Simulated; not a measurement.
# An O vacancy in beta-gallia Al2O3, 119 atoms, charge +2

Wanted: path and barrier of the jump (PBEsol and HSE06).

Program: an electronic-structure code, PAW, plane waves. These are calculated values, not measurements.

## Step 1: Starting point

119 atoms (48 Al, 71 O); a = 11.813 Å, b = 8.757 Å, c = 11.270 Å, α = 90.00°, β = 104.07°, γ = 90.00°. All atoms were shaken off their sites by about 0.02 Å along each axis. Defect site 1: (0.495, 0.333, 0.628).

The runs, in order: (2) PBEsol relaxation at the single k point (¼, ¼, ¼), on 1 × NVIDIA GB300 Max-Q with 8 threads of Arm Neoverse-V2; (3) HSE06 single point at the single k point (¼, ¼, ¼), on 1 × NVIDIA GB300 Max-Q with 8 threads of Arm Neoverse-V2; (4) PBEsol band at the single k point (¼, ¼, ¼), on 1 × NVIDIA GB300 Max-Q with 8 threads of Arm Neoverse-V2; (5) HSE06 single point at the single k point (¼, ¼, ¼), on 1 × NVIDIA GB300 Max-Q with 8 threads of Arm Neoverse-V2.

## Step 2: Relaxing the atoms with PBEsol

Contents of in.yaml:

```yaml
crystal:
  lattice:
    - [11.812517, 0.000000, -0.029897]
    - [0.000000, 8.757462, 0.000000]
    - [-2.711616, 0.000000, 10.939057]
  atoms:
    - { symbol: Al, position: [0.407947, 0.166955, 0.100296] }
    - { symbol: Al, position: [0.408421, 0.164462, 0.601107] }
    - { symbol: Al, position: [0.411940, 0.495575, 0.103767] }
    - { symbol: Al, position: [0.409233, 0.498952, 0.602059] }
    - { symbol: Al, position: [0.412772, 0.833023, 0.100795] }
    - { symbol: Al, position: [0.406758, 0.834410, 0.599413] }
    - { symbol: Al, position: [0.160105, 0.165777, 0.158587] }
    - { symbol: Al, position: [0.158750, 0.173212, 0.656403] }
    - { symbol: Al, position: [0.156269, 0.499138, 0.158917] }
    - { symbol: Al, position: [0.156602, 0.502448, 0.657661] }
    - { symbol: Al, position: [0.158991, 0.832633, 0.158061] }
    - { symbol: Al, position: [0.157588, 0.831568, 0.654438] }
    - { symbol: Al, position: [0.090321, 0.000423, 0.395952] }
    - { symbol: Al, position: [0.093471, 0.003586, 0.895363] }
    - { symbol: Al, position: [0.088437, 0.337107, 0.398623] }
    - { symbol: Al, position: [0.088832, 0.330045, 0.895558] }
    - { symbol: Al, position: [0.088863, 0.664562, 0.398677] }
    - { symbol: Al, position: [0.087702, 0.662095, 0.896643] }
    - { symbol: Al, position: [0.907382, 0.002668, 0.104979] }
    - { symbol: Al, position: [0.907803, 0.002988, 0.601000] }
    - { symbol: Al, position: [0.907944, 0.335556, 0.102042] }
    - { symbol: Al, position: [0.904406, 0.336583, 0.599887] }
    - { symbol: Al, position: [0.908749, 0.665405, 0.099222] }
    - { symbol: Al, position: [0.908315, 0.667785, 0.602226] }
    - { symbol: Al, position: [0.655075, 0.000311, 0.157983] }
    - { symbol: Al, position: [0.655172, 0.001940, 0.658455] }
    - { symbol: Al, position: [0.658083, 0.337298, 0.158240] }
    - { symbol: Al, position: [0.657250, 0.329880, 0.660210] }
    - { symbol: Al, position: [0.661250, 0.663782, 0.159073] }
    - { symbol: Al, position: [0.658179, 0.662989, 0.657950] }
    - { symbol: Al, position: [0.340143, 0.999307, 0.341008] }
    - { symbol: Al, position: [0.343098, 0.999887, 0.840240] }
    - { symbol: Al, position: [0.339221, 0.331854, 0.341119] }
    - { symbol: Al, position: [0.342280, 0.335281, 0.841951] }
    - { symbol: Al, position: [0.340352, 0.667525, 0.340712] }
    - { symbol: Al, position: [0.342551, 0.664817, 0.842574] }
    - { symbol: Al, position: [0.588367, 0.167247, 0.397204] }
    - { symbol: Al, position: [0.588539, 0.171321, 0.895449] }
    - { symbol: Al, position: [0.589884, 0.498939, 0.400822] }
    - { symbol: Al, position: [0.589128, 0.505447, 0.897050] }
    - { symbol: Al, position: [0.587575, 0.830514, 0.397727] }
    - { symbol: Al, position: [0.594469, 0.831733, 0.901158] }
    - { symbol: Al, position: [0.841754, 0.168199, 0.341871] }
    - { symbol: Al, position: [0.842421, 0.166025, 0.839151] }
    - { symbol: Al, position: [0.843944, 0.497446, 0.343968] }
    - { symbol: Al, position: [0.841476, 0.505238, 0.838418] }
    - { symbol: Al, position: [0.845345, 0.834527, 0.339861] }
    - { symbol: Al, position: [0.841994, 0.835124, 0.840884] }
    - { symbol: O, position: [0.339451, 0.167365, 0.446536] }
    - { symbol: O, position: [0.338451, 0.168972, 0.941687] }
    - { symbol: O, position: [0.337412, 0.495099, 0.446361] }
    - { symbol: O, position: [0.338970, 0.500099, 0.943912] }
    - { symbol: O, position: [0.338876, 0.835061, 0.449771] }
    - { symbol: O, position: [0.337702, 0.833314, 0.945770] }
    - { symbol: O, position: [0.327306, 0.165318, 0.218844] }
    - { symbol: O, position: [0.328958, 0.167449, 0.715240] }
    - { symbol: O, position: [0.326395, 0.497559, 0.216794] }
    - { symbol: O, position: [0.327710, 0.500831, 0.719746] }
    - { symbol: O, position: [0.325416, 0.833290, 0.215531] }
    - { symbol: O, position: [0.324762, 0.834142, 0.718814] }
    - { symbol: O, position: [0.004316, 0.165219, 0.371514] }
    - { symbol: O, position: [0.002725, 0.168767, 0.873288] }
    - { symbol: O, position: [0.002848, 0.504815, 0.367672] }
    - { symbol: O, position: [0.003179, 0.503392, 0.869597] }
    - { symbol: O, position: [0.002536, 0.835233, 0.372643] }
    - { symbol: O, position: [0.006550, 0.838198, 0.873575] }
    - { symbol: O, position: [0.160164, 0.003271, 0.056142] }
    - { symbol: O, position: [0.161306, 0.003182, 0.556461] }
    - { symbol: O, position: [0.159487, 0.335659, 0.053297] }
    - { symbol: O, position: [0.163304, 0.334326, 0.552000] }
    - { symbol: O, position: [0.161235, 0.665729, 0.057066] }
    - { symbol: O, position: [0.162746, 0.668688, 0.556757] }
    - { symbol: O, position: [0.838915, 0.996141, 0.450385] }
    - { symbol: O, position: [0.839550, 0.002417, 0.944978] }
    - { symbol: O, position: [0.836453, 0.333677, 0.447879] }
    - { symbol: O, position: [0.837412, 0.335845, 0.945016] }
    - { symbol: O, position: [0.837066, 0.668091, 0.444523] }
    - { symbol: O, position: [0.839302, 0.666107, 0.947160] }
    - { symbol: O, position: [0.177428, 0.997405, 0.281939] }
    - { symbol: O, position: [0.171838, 0.001448, 0.782215] }
    - { symbol: O, position: [0.173076, 0.334795, 0.282738] }
    - { symbol: O, position: [0.176764, 0.335584, 0.783543] }
    - { symbol: O, position: [0.171962, 0.666262, 0.282544] }
    - { symbol: O, position: [0.173524, 0.667158, 0.785311] }
    - { symbol: O, position: [0.826635, 0.998408, 0.216733] }
    - { symbol: O, position: [0.827089, 0.002051, 0.718695] }
    - { symbol: O, position: [0.828232, 0.333493, 0.219114] }
    - { symbol: O, position: [0.824980, 0.336132, 0.716638] }
    - { symbol: O, position: [0.826071, 0.668319, 0.219647] }
    - { symbol: O, position: [0.829756, 0.668624, 0.717610] }
    - { symbol: O, position: [0.492984, 0.000928, 0.127751] }
    - { symbol: O, position: [0.494771, 0.997952, 0.630276] }
    - { symbol: O, position: [0.493239, 0.335502, 0.126495] }
    - { symbol: O, position: [0.496594, 0.667723, 0.127246] }
    - { symbol: O, position: [0.498387, 0.669766, 0.630179] }
    - { symbol: O, position: [0.502680, 0.000950, 0.371978] }
    - { symbol: O, position: [0.504762, 0.003180, 0.874129] }
    - { symbol: O, position: [0.508266, 0.334447, 0.374842] }
    - { symbol: O, position: [0.505795, 0.333738, 0.872129] }
    - { symbol: O, position: [0.501102, 0.667476, 0.368343] }
    - { symbol: O, position: [0.507089, 0.662889, 0.870487] }
    - { symbol: O, position: [0.661765, 0.166691, 0.054877] }
    - { symbol: O, position: [0.663653, 0.168051, 0.554658] }
    - { symbol: O, position: [0.657815, 0.501125, 0.052529] }
    - { symbol: O, position: [0.662430, 0.499581, 0.551156] }
    - { symbol: O, position: [0.662005, 0.832443, 0.053946] }
    - { symbol: O, position: [0.660149, 0.830650, 0.555711] }
    - { symbol: O, position: [0.673857, 0.167252, 0.281797] }
    - { symbol: O, position: [0.672564, 0.172621, 0.784689] }
    - { symbol: O, position: [0.672993, 0.500259, 0.284478] }
    - { symbol: O, position: [0.672718, 0.499613, 0.785798] }
    - { symbol: O, position: [0.673884, 0.829752, 0.285078] }
    - { symbol: O, position: [0.674956, 0.836335, 0.784634] }
    - { symbol: O, position: [0.990600, 0.170891, 0.127824] }
    - { symbol: O, position: [0.995982, 0.165220, 0.631657] }
    - { symbol: O, position: [0.994916, 0.499844, 0.128620] }
    - { symbol: O, position: [0.994955, 0.493875, 0.627984] }
    - { symbol: O, position: [0.998234, 0.832310, 0.129145] }
    - { symbol: O, position: [0.994134, 0.832164, 0.628901] }
  symmetry: { detect: false }
kpoints:
  mp_grid: { grid: [1, 1, 1], shift: [0.25, 0.25, 0.25] }
hamiltonian:
  xc: pbesol
total_charge: 2
scf:
  occupations: { method: fermi_dirac, width: 0.01 }
relax:
  f_tol: 0.03
  max_steps: 80
  escape_saddle: false
  adjacent_minimum: "off"
output:
  forces: true
  eigenvalues: true
  populations: true
  charged_corrections: { epsilon: 10.2 }
```

Command:

```
$ dft run in.yaml --threads 8 --pin off --max-ram 118750MiB --runs-dir r --events-out ev --progress --plain --backend cuda --devices 0,
```

From the report of the run (the log itself wasn't saved):

| item | value |
| --- | --- |
| plane waves | 22079 |
| k points | 1 |
| bands | 403 |
| electrons | 568 |
| SCF iterations of the last step | 6 |
| free energy (eV) | -65194.5101 |
| E at zero smearing (eV) | -65194.5101 |
| Fermi energy (eV) | 8.983 |
| largest force (eV/Å) | 0.005 on atom 30 |
| monopole term (eV) | 0.753 |

Run time: 14 s. Hardware: 1 × NVIDIA GB300 Max-Q with 8 threads of Arm Neoverse-V2, shared host; peak host memory 2.2 GiB.

Step by step:

| accepted step | energy change (eV) | largest force component (eV/Å) | SCF cycles |
| --- | --- | --- | --- |
| 1 | 0.000 | 2.936 | 13 |
| 2 | -2.094 | 2.358 | 7 |
| 3 | -3.796 | 0.906 | 6 |
| 4 | -4.041 | 0.474 | 5 |
| 5 | -4.340 | 0.438 | 6 |
| 6 | -4.631 | 0.366 | 6 |
| 7 | -4.802 | 0.344 | 7 |
| 8 | -4.849 | 0.032 | 5 |
| 9 | -4.849 | 0.032 | 5 |
| 10 | -4.849 | 0.004 | 6 |

Largest shifts, less the median shift:

| atom | shift (Å) | dx | dy | dz |
| --- | --- | --- | --- | --- |
| Al4 | 0.908 | -0.724 | 0.505 | -0.209 |
| Al2 | 0.880 | -0.717 | -0.471 | -0.198 |
| O68 | 0.304 | 0.295 | 0.074 | -0.010 |
| O72 | 0.301 | 0.279 | -0.114 | -0.013 |
| O95 | 0.247 | -0.183 | -0.161 | -0.042 |
| Al28 | 0.234 | 0.231 | 0.033 | 0.012 |
| O92 | 0.215 | -0.140 | 0.158 | -0.044 |
| O107 | 0.198 | -0.196 | 0.027 | 0.003 |

Neighbours of the vacant site, before and after:

| atom | before (Å) | after (Å) | own shift (Å) |
| --- | --- | --- | --- |
| Al28 | 1.862 | 2.105 | 0.247 |
| Al2 | 1.782 | 2.602 | 0.868 |
| Al4 | 1.753 | 2.609 | 0.897 |
| O99 | 2.719 | 2.614 | 0.105 |
| O103 | 2.749 | 2.635 | 0.119 |
| O105 | 2.761 | 2.639 | 0.125 |
| O109 | 2.772 | 2.760 | 0.055 |
| O111 | 2.804 | 2.764 | 0.074 |

At the single k point (¼, ¼, ¼) the filled levels end at 6.607 eV and the empty ones begin at 11.360 eV, a spacing of 4.75 eV.

## Step 3: HSE06 on the final geometry

Contents of in.yaml:

```yaml
crystal:
  lattice:
    - [11.812517, 0.000000, -0.029897]
    - [0.000000, 8.757462, 0.000000]
    - [-2.711616, 0.000000, 10.939057]
  atoms:
    - { symbol: Al, position: [0.411992, 0.167411, 0.102924] }
    - { symbol: Al, position: [0.344682, 0.110846, 0.583084] }
    - { symbol: Al, position: [0.411991, 0.500221, 0.102918] }
    - { symbol: Al, position: [0.344662, 0.556796, 0.583074] }
    - { symbol: Al, position: [0.411615, 0.833817, 0.102254] }
    - { symbol: Al, position: [0.425095, 0.833820, 0.603012] }
    - { symbol: Al, position: [0.156515, 0.166899, 0.157337] }
    - { symbol: Al, position: [0.155914, 0.172281, 0.670372] }
    - { symbol: Al, position: [0.156516, 0.500726, 0.157330] }
    - { symbol: Al, position: [0.155915, 0.495318, 0.670366] }
    - { symbol: Al, position: [0.156320, 0.833814, 0.156979] }
    - { symbol: Al, position: [0.167286, 0.833807, 0.664897] }
    - { symbol: Al, position: [0.095860, 0.001816, 0.398202] }
    - { symbol: Al, position: [0.090392, 0.998562, 0.898348] }
    - { symbol: Al, position: [0.092884, 0.333818, 0.399955] }
    - { symbol: Al, position: [0.086740, 0.333819, 0.901617] }
    - { symbol: Al, position: [0.095863, 0.665815, 0.398195] }
    - { symbol: Al, position: [0.090400, 0.669074, 0.898347] }
    - { symbol: Al, position: [0.907457, 0.000012, 0.101471] }
    - { symbol: Al, position: [0.910676, 0.997637, 0.602880] }
    - { symbol: Al, position: [0.908964, 0.333810, 0.102447] }
    - { symbol: Al, position: [0.915549, 0.333800, 0.600415] }
    - { symbol: Al, position: [0.907454, 0.667604, 0.101471] }
    - { symbol: Al, position: [0.910675, 0.669962, 0.602879] }
    - { symbol: Al, position: [0.659793, 0.000838, 0.160470] }
    - { symbol: Al, position: [0.650994, 0.005229, 0.658353] }
    - { symbol: Al, position: [0.660331, 0.333811, 0.159905] }
    - { symbol: Al, position: [0.678262, 0.333815, 0.661660] }
    - { symbol: Al, position: [0.659791, 0.666785, 0.160471] }
    - { symbol: Al, position: [0.650993, 0.662401, 0.658352] }
    - { symbol: Al, position: [0.342782, 0.999840, 0.334267] }
    - { symbol: Al, position: [0.346075, 0.001448, 0.846859] }
    - { symbol: Al, position: [0.340059, 0.333820, 0.335150] }
    - { symbol: Al, position: [0.345031, 0.333812, 0.845020] }
    - { symbol: Al, position: [0.342779, 0.667800, 0.334262] }
    - { symbol: Al, position: [0.346079, 0.666176, 0.846850] }
    - { symbol: Al, position: [0.588570, 0.168534, 0.397098] }
    - { symbol: Al, position: [0.592303, 0.167886, 0.898000] }
    - { symbol: Al, position: [0.588558, 0.499102, 0.397097] }
    - { symbol: Al, position: [0.592302, 0.499732, 0.898001] }
    - { symbol: Al, position: [0.588898, 0.833819, 0.395779] }
    - { symbol: Al, position: [0.592525, 0.833809, 0.901951] }
    - { symbol: Al, position: [0.843050, 0.166440, 0.342663] }
    - { symbol: Al, position: [0.843859, 0.164690, 0.843191] }
    - { symbol: Al, position: [0.843048, 0.501190, 0.342664] }
    - { symbol: Al, position: [0.843860, 0.502942, 0.843193] }
    - { symbol: Al, position: [0.843529, 0.833816, 0.343170] }
    - { symbol: Al, position: [0.838887, 0.833814, 0.838571] }
    - { symbol: O, position: [0.333433, 0.169782, 0.436593] }
    - { symbol: O, position: [0.340184, 0.167861, 0.947090] }
    - { symbol: O, position: [0.333432, 0.497870, 0.436584] }
    - { symbol: O, position: [0.340183, 0.499772, 0.947086] }
    - { symbol: O, position: [0.342436, 0.833828, 0.447407] }
    - { symbol: O, position: [0.339388, 0.833812, 0.945751] }
    - { symbol: O, position: [0.326065, 0.167082, 0.213959] }
    - { symbol: O, position: [0.323867, 0.172162, 0.723661] }
    - { symbol: O, position: [0.326065, 0.500539, 0.213954] }
    - { symbol: O, position: [0.323868, 0.495434, 0.723651] }
    - { symbol: O, position: [0.327575, 0.833818, 0.215827] }
    - { symbol: O, position: [0.332494, 0.833811, 0.716163] }
    - { symbol: O, position: [0.008075, 0.165674, 0.377054] }
    - { symbol: O, position: [0.004787, 0.164639, 0.870167] }
    - { symbol: O, position: [0.008076, 0.501952, 0.377056] }
    - { symbol: O, position: [0.004788, 0.502992, 0.870170] }
    - { symbol: O, position: [0.012036, 0.833811, 0.382113] }
    - { symbol: O, position: [0.002856, 0.833811, 0.867424] }
    - { symbol: O, position: [0.161008, 0.999616, 0.053956] }
    - { symbol: O, position: [0.187252, 0.011788, 0.555889] }
    - { symbol: O, position: [0.159962, 0.333811, 0.055303] }
    - { symbol: O, position: [0.164811, 0.333801, 0.559365] }
    - { symbol: O, position: [0.161011, 0.668009, 0.053956] }
    - { symbol: O, position: [0.187257, 0.655829, 0.555880] }
    - { symbol: O, position: [0.837931, 0.999412, 0.447566] }
    - { symbol: O, position: [0.836072, 0.999297, 0.943785] }
    - { symbol: O, position: [0.840105, 0.333815, 0.446828] }
    - { symbol: O, position: [0.840328, 0.333816, 0.944096] }
    - { symbol: O, position: [0.837928, 0.668216, 0.447565] }
    - { symbol: O, position: [0.836068, 0.668335, 0.943786] }
    - { symbol: O, position: [0.174282, 0.998694, 0.281241] }
    - { symbol: O, position: [0.174539, 0.998668, 0.782715] }
    - { symbol: O, position: [0.171151, 0.333822, 0.281027] }
    - { symbol: O, position: [0.170068, 0.333813, 0.787687] }
    - { symbol: O, position: [0.174282, 0.668949, 0.281233] }
    - { symbol: O, position: [0.174544, 0.668957, 0.782709] }
    - { symbol: O, position: [0.829025, 0.000202, 0.220334] }
    - { symbol: O, position: [0.823904, 0.998923, 0.713866] }
    - { symbol: O, position: [0.828923, 0.333807, 0.219620] }
    - { symbol: O, position: [0.835575, 0.333811, 0.717304] }
    - { symbol: O, position: [0.829023, 0.667410, 0.220337] }
    - { symbol: O, position: [0.823902, 0.668686, 0.713865] }
    - { symbol: O, position: [0.496921, 0.000305, 0.128512] }
    - { symbol: O, position: [0.483218, 0.016141, 0.626553] }
    - { symbol: O, position: [0.497570, 0.333821, 0.128430] }
    - { symbol: O, position: [0.496920, 0.667337, 0.128515] }
    - { symbol: O, position: [0.483204, 0.651506, 0.626551] }
    - { symbol: O, position: [0.504160, 0.001470, 0.369788] }
    - { symbol: O, position: [0.507088, 0.000788, 0.872979] }
    - { symbol: O, position: [0.502006, 0.333809, 0.371212] }
    - { symbol: O, position: [0.506119, 0.333804, 0.862935] }
    - { symbol: O, position: [0.504153, 0.666163, 0.369782] }
    - { symbol: O, position: [0.507090, 0.666822, 0.872975] }
    - { symbol: O, position: [0.663840, 0.167644, 0.054975] }
    - { symbol: O, position: [0.654582, 0.173033, 0.555816] }
    - { symbol: O, position: [0.663839, 0.499977, 0.054977] }
    - { symbol: O, position: [0.654568, 0.494594, 0.555817] }
    - { symbol: O, position: [0.665215, 0.833809, 0.057398] }
    - { symbol: O, position: [0.644780, 0.833812, 0.556222] }
    - { symbol: O, position: [0.674190, 0.167570, 0.284505] }
    - { symbol: O, position: [0.673531, 0.171892, 0.780207] }
    - { symbol: O, position: [0.674187, 0.500068, 0.284511] }
    - { symbol: O, position: [0.673530, 0.495731, 0.780210] }
    - { symbol: O, position: [0.674374, 0.833820, 0.284398] }
    - { symbol: O, position: [0.667611, 0.833817, 0.780459] }
    - { symbol: O, position: [0.993863, 0.166082, 0.128027] }
    - { symbol: O, position: [0.997820, 0.163509, 0.627718] }
    - { symbol: O, position: [0.993863, 0.501546, 0.128025] }
    - { symbol: O, position: [0.997820, 0.504099, 0.627715] }
    - { symbol: O, position: [0.993790, 0.833812, 0.129047] }
    - { symbol: O, position: [0.004098, 0.833802, 0.624121] }
  symmetry: { detect: false }
kpoints:
  mp_grid: { grid: [1, 1, 1], shift: [0.25, 0.25, 0.25] }
hamiltonian:
  xc: hse06
total_charge: 2
scf:
  occupations: { method: fermi_dirac, width: 0.01 }
output:
  forces: true
  eigenvalues: true
  populations: true
  charged_corrections: { epsilon: 10.2 }
  eigenstates: { kpoints: [[0.25, 0.25, 0.25]], e_range: [-6.0, 6.0], localisation: true }
```

Command:

```
$ dft run in.yaml --threads 8 --pin off --max-ram 118750MiB --runs-dir r --events-out ev --progress --plain --backend cuda --devices 0,
```

Only the run's report was kept, not its log:

| item | value |
| --- | --- |
| plane waves | 22079 |
| k points | 1 |
| bands | 403 |
| electrons | 568 |
| SCF iterations | 14 |
| outer exchange loops | 2 |
| free energy (eV) | -66295.5931 |
| E at zero smearing (eV) | -66295.5931 |
| Fermi energy (eV) | 8.706 |
| largest force (eV/Å) | 0.309 on atom 92 |
| monopole term (eV) | 0.753 |

It took 38 s on 1 × NVIDIA GB300 Max-Q with 8 threads of Arm Neoverse-V2, shared host; peak host memory 4.3 GiB.

At the single k point (¼, ¼, ¼) the filled levels end at 5.417 eV and the empty ones begin at 11.996 eV, a spacing of 6.58 eV.

Frontier states and how far they spread:

| level (eV) | spin | filling | atoms sharing it | main element | its share | largest atom |
| --- | --- | --- | --- | --- | --- | --- |
| -0.36 | both | 2.00 | 37.1 | O | 0.95 | – |
| -0.32 | both | 2.00 | 23.6 | O | 0.95 | O101 (0.10) |
| -0.31 | both | 2.00 | 35.0 | O | 0.95 | – |
| -0.22 | both | 2.00 | 23.8 | O | 0.96 | – |
| -0.17 | both | 2.00 | 27.9 | O | 0.96 | – |
| -0.16 | both | 2.00 | 29.1 | O | 0.96 | – |
| 0.00 | both | 2.00 | 38.9 | O | 0.96 | – |
| 6.58 | both | 0.00 | 22.4 | O | 0.56 | Al28 (0.13) |

On these atoms HSE06 leaves forces up to 0.31 eV/Å (on O92), as they were relaxed at another level of theory (and may have been on other k points).

(Continued in part 2 of 2.)
